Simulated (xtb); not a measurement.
# C4H8OSi (SMILES [SiH3]OC=C1CC1) at GFN0-xTB

What is the vertical singlet–triplet gap of C4H8OSi at GFN0-xTB? 

The calculation is run with xtb 6.7.1.

17 further runs of the same task are left out: 17 set aside as unsound or not needed.

**1. The structure to begin with**

C4H8OSi: 14 atoms, total charge 0, spin state singlet. SMILES: `[SiH3]OC=C1CC1`. The shape is that of a GFN2-xTB optimisation. This is one conformer, not always the lowest.

Bond lengths: Si1–O2 1.625 Å, O2–C3 1.354 Å, C3–C4 1.310 Å, C4–C5 1.467 Å, C4–C6 1.464 Å, C5–C6 1.516 Å, Si1–H7 1.464 Å, Si1–H8 1.464 Å, Si1–H9 1.455 Å, C3–H10 1.085 Å, C5–H11 1.081 Å, C5–H12 1.081 Å, C6–H13 1.081 Å, C6–H14 1.081 Å. Some angles: Si1–O2–C3 132.7°, O2–C3–C4 126.0°, C3–C4–C5 149.3°, C3–C4–C6 148.4°, C5–C4–C6 62.3°, C4–C5–C6 58.8°, C4–C6–C5 58.9°, O2–Si1–H7 111.4°, O2–Si1–H8 111.3°, O2–Si1–H9 98.7°.

**2. Energy and gradient at GFN0-xTB**

Input file coord:

```
$coord angs
    -0.6259600     0.0434000     2.2956200  Si
     0.7940200     0.4575200     1.6217700  O
     1.2363900     0.4620400     0.3426000  C
     0.5466700     0.1071900    -0.7127200  C
    -0.7073100    -0.3845600    -1.2931900  C
     0.4939200    -0.0759900    -2.1642100  C
    -1.7207700     0.8711100     1.7851000  H
    -0.9436800    -1.3642500     2.0467100  H
    -0.2980900     0.3201100     3.6859200  H
     2.2635600     0.8028900     0.2701700  H
    -1.5574500     0.2817600    -1.3366000  H
    -0.9796500    -1.4200000    -1.1424400  H
     0.4601400     0.8002100    -2.7967200  H
     1.0382000    -0.9014400    -2.6020000  H
$end
```

Run with:

```bash
$ xtb coord --grad --gfn 0 | tee run.log
```

Standard output:

```text
* xtb version 6.7.1
[...]
          :  # basis functions                  46          :
[...]
          :  # electrons                        34          :
[...]
 Zeroth order Hamiltonian       ...        0 min,  0.000 sec ( 11.395%)
[...]
         ::                     SUMMARY                     ::
         :::::::::::::::::::::::::::::::::::::::::::::::::::::
         :: total energy             -17.944184610751 Eh    ::
         :: gradient norm              0.022965280133 Eh/a0 ::
         :: HOMO-LUMO gap              4.437729866846 eV    ::
         ::.................................................::
         :: H0 energy                -18.119776104787 Eh    ::
         :: repulsion energy           0.264317923650 Eh    ::
         :: electrostat energy        -0.072161049066 Eh    ::
         :: -> Gsolv                   0.000000000000 Eh    ::
         ::    -> Gsasa                0.000000000000 Eh    ::
         ::    -> Gshift               0.000000000000 Eh    ::
         :: dispersion energy         -0.004117769055 Eh    ::
         :: short-range corr.         -0.012447611493 Eh    ::
         :: add. restraining           0.000000000000 Eh    ::
         :: total charge              -0.000000000000 e     ::
         :::::::::::::::::::::::::::::::::::::::::::::::::::::
[...]
        17        2.0000           -0.4004157             -10.8959 (HOMO)
        18                         -0.2373321              -6.4581 (LUMO)
[...]
     #   Z          covCN         q      C6AA      α(0)
     1  14 Si       3.582     0.596   135.099    21.564
     2   8 O        1.624    -0.517    23.106     6.501
     3   6 C        2.816     0.116    26.853     8.463
     4   6 C        2.939    -0.054    30.922     9.091
     5   6 C        3.806    -0.146    26.095     7.361
     6   6 C        3.806    -0.159    26.387     7.402
     7   1 H        0.918    -0.096     5.416     3.640
     8   1 H        0.918    -0.096     5.415     3.639
     9   1 H        0.920    -0.078     4.858     3.447
    10   1 H        0.925     0.082     1.955     2.187
    11   1 H        0.926     0.087     1.912     2.162
    12   1 H        0.925     0.087     1.913     2.163
    13   1 H        0.926     0.090     1.882     2.145
    14   1 H        0.925     0.090     1.883     2.146
[...]
          | TOTAL ENERGY              -17.944184610751 Eh   |
          | GRADIENT NORM               0.022965280133 Eh/α |
          | HOMO-LUMO GAP               4.437729866846 eV   |
           -------------------------------------------------
[...]
```

Standard error:

```text
normal termination of xtb
```

Wall time 0.038 s (1 thread of Intel Xeon Platinum 8259CL at 2.50GHz (Skylake/Cascade Lake), shared host).

**3. The triplet, same level**

Input file .CHRG:

```
0
```

Input file .UHF:

```
2
```

Input file start.xyz:

```xyz
14

Si    -0.62596     0.04340     2.29562
O      0.79402     0.45752     1.62177
C      1.23639     0.46204     0.34260
C      0.54667     0.10719    -0.71272
C     -0.70731    -0.38456    -1.29319
C      0.49392    -0.07599    -2.16421
H     -1.72077     0.87111     1.78510
H     -0.94368    -1.36425     2.04671
H     -0.29809     0.32011     3.68592
H      2.26356     0.80289     0.27017
H     -1.55745     0.28176    -1.33660
H     -0.97965    -1.42000    -1.14244
H      0.46014     0.80021    -2.79672
H      1.03820    -0.90144    -2.60200
```

Run with:

```bash
$ xtb start.xyz --gfn0 --grad > xtb.out
```

Standard output:

```text
* xtb version 6.7.1
[...]
[WARNING] Please study the warnings concerning your input carefully
-1- prog_main_parseArguments: The use of '--gfn0' is discouraged, please use '--gfn 0' next time
########################################################################
[...]
          :  # basis functions                  46          :
[...]
          :  # electrons                        34          :
[...]
 Zeroth order Hamiltonian       ...        0 min,  0.000 sec ( 11.310%)
[...]
         ::                     SUMMARY                     ::
         :::::::::::::::::::::::::::::::::::::::::::::::::::::
         :: total energy             -17.781101265117 Eh    ::
         :: gradient norm              0.224642435893 Eh/a0 ::
         :: HOMO-LUMO gap              0.467228909591 eV    ::
         ::.................................................::
         :: H0 energy                -17.956692759153 Eh    ::
         :: repulsion energy           0.264317923650 Eh    ::
         :: electrostat energy        -0.072161049066 Eh    ::
         :: -> Gsolv                   0.000000000000 Eh    ::
         ::    -> Gsasa                0.000000000000 Eh    ::
         ::    -> Gshift               0.000000000000 Eh    ::
         :: dispersion energy         -0.004117769055 Eh    ::
         :: short-range corr.         -0.012447611493 Eh    ::
         :: add. restraining           0.000000000000 Eh    ::
         :: total charge              -0.000000000000 e     ::
         :::::::::::::::::::::::::::::::::::::::::::::::::::::
[...]
        18        0.9999           -0.2373321              -6.4581 (HOMO)
        19        0.0001           -0.2201618              -5.9909 (LUMO)
[...]
     #   Z          covCN         q      C6AA      α(0)
     1  14 Si       3.582     0.596   135.099    21.564
     2   8 O        1.624    -0.517    23.106     6.501
     3   6 C        2.816     0.116    26.853     8.463
     4   6 C        2.939    -0.054    30.922     9.091
     5   6 C        3.806    -0.146    26.095     7.361
     6   6 C        3.806    -0.159    26.387     7.402
     7   1 H        0.918    -0.096     5.416     3.640
     8   1 H        0.918    -0.096     5.415     3.639
     9   1 H        0.920    -0.078     4.858     3.447
    10   1 H        0.925     0.082     1.955     2.187
    11   1 H        0.926     0.087     1.912     2.162
    12   1 H        0.925     0.087     1.913     2.163
    13   1 H        0.926     0.090     1.882     2.145
    14   1 H        0.925     0.090     1.883     2.146
[...]
          | TOTAL ENERGY              -17.781101265117 Eh   |
          | GRADIENT NORM               0.224642435893 Eh/α |
          | HOMO-LUMO GAP               0.467228909591 eV   |
           -------------------------------------------------
[...]
```

Standard error:

```text
normal termination of xtb
```

Wall time 0.038 s (1 thread of Intel Xeon Platinum 8259CL at 2.50GHz (Skylake/Cascade Lake), shared host).

**4. Summary of results**

At GFN0-xTB:

| quantity | value |
| --- | --- |
| singlet: total energy | -17.94418 Eh |
| singlet: dipole moment | 0.23 D |
| singlet: HOMO energy | -10.90 eV |
| singlet: LUMO energy | -6.46 eV |
| singlet: HOMO–LUMO gap | 4.44 eV |
| singlet: dispersion energy | -10.81 kJ/mol |
| singlet: largest force on an atom | 0.832 eV/Å |
| singlet: mean polarisability (D4 model) | 81.9 bohr³ |
| triplet: total energy | -17.78110 Eh |
| triplet: dipole moment | 2.05 D |
| triplet: HOMO energy (partly filled) | -6.46 eV |
| triplet: LUMO energy | -5.99 eV |
| triplet: dispersion energy | -10.81 kJ/mol |
| triplet: largest force on an atom | 8.211 eV/Å |
| triplet: mean polarisability (D4 model) | 81.9 bohr³ |
| vertical energy of the triplet above the singlet | 4.438 eV |

The method runs without spin polarisation, so open shells lack the exchange term that lowers high spin: such gaps come out too high and can have the wrong sign. The largest force (singlet) is 0.83 eV/Å: the shape isn't a stationary point for this species at this level. At this shape the triplet lies 4.44 eV (428 kJ/mol) above the singlet.
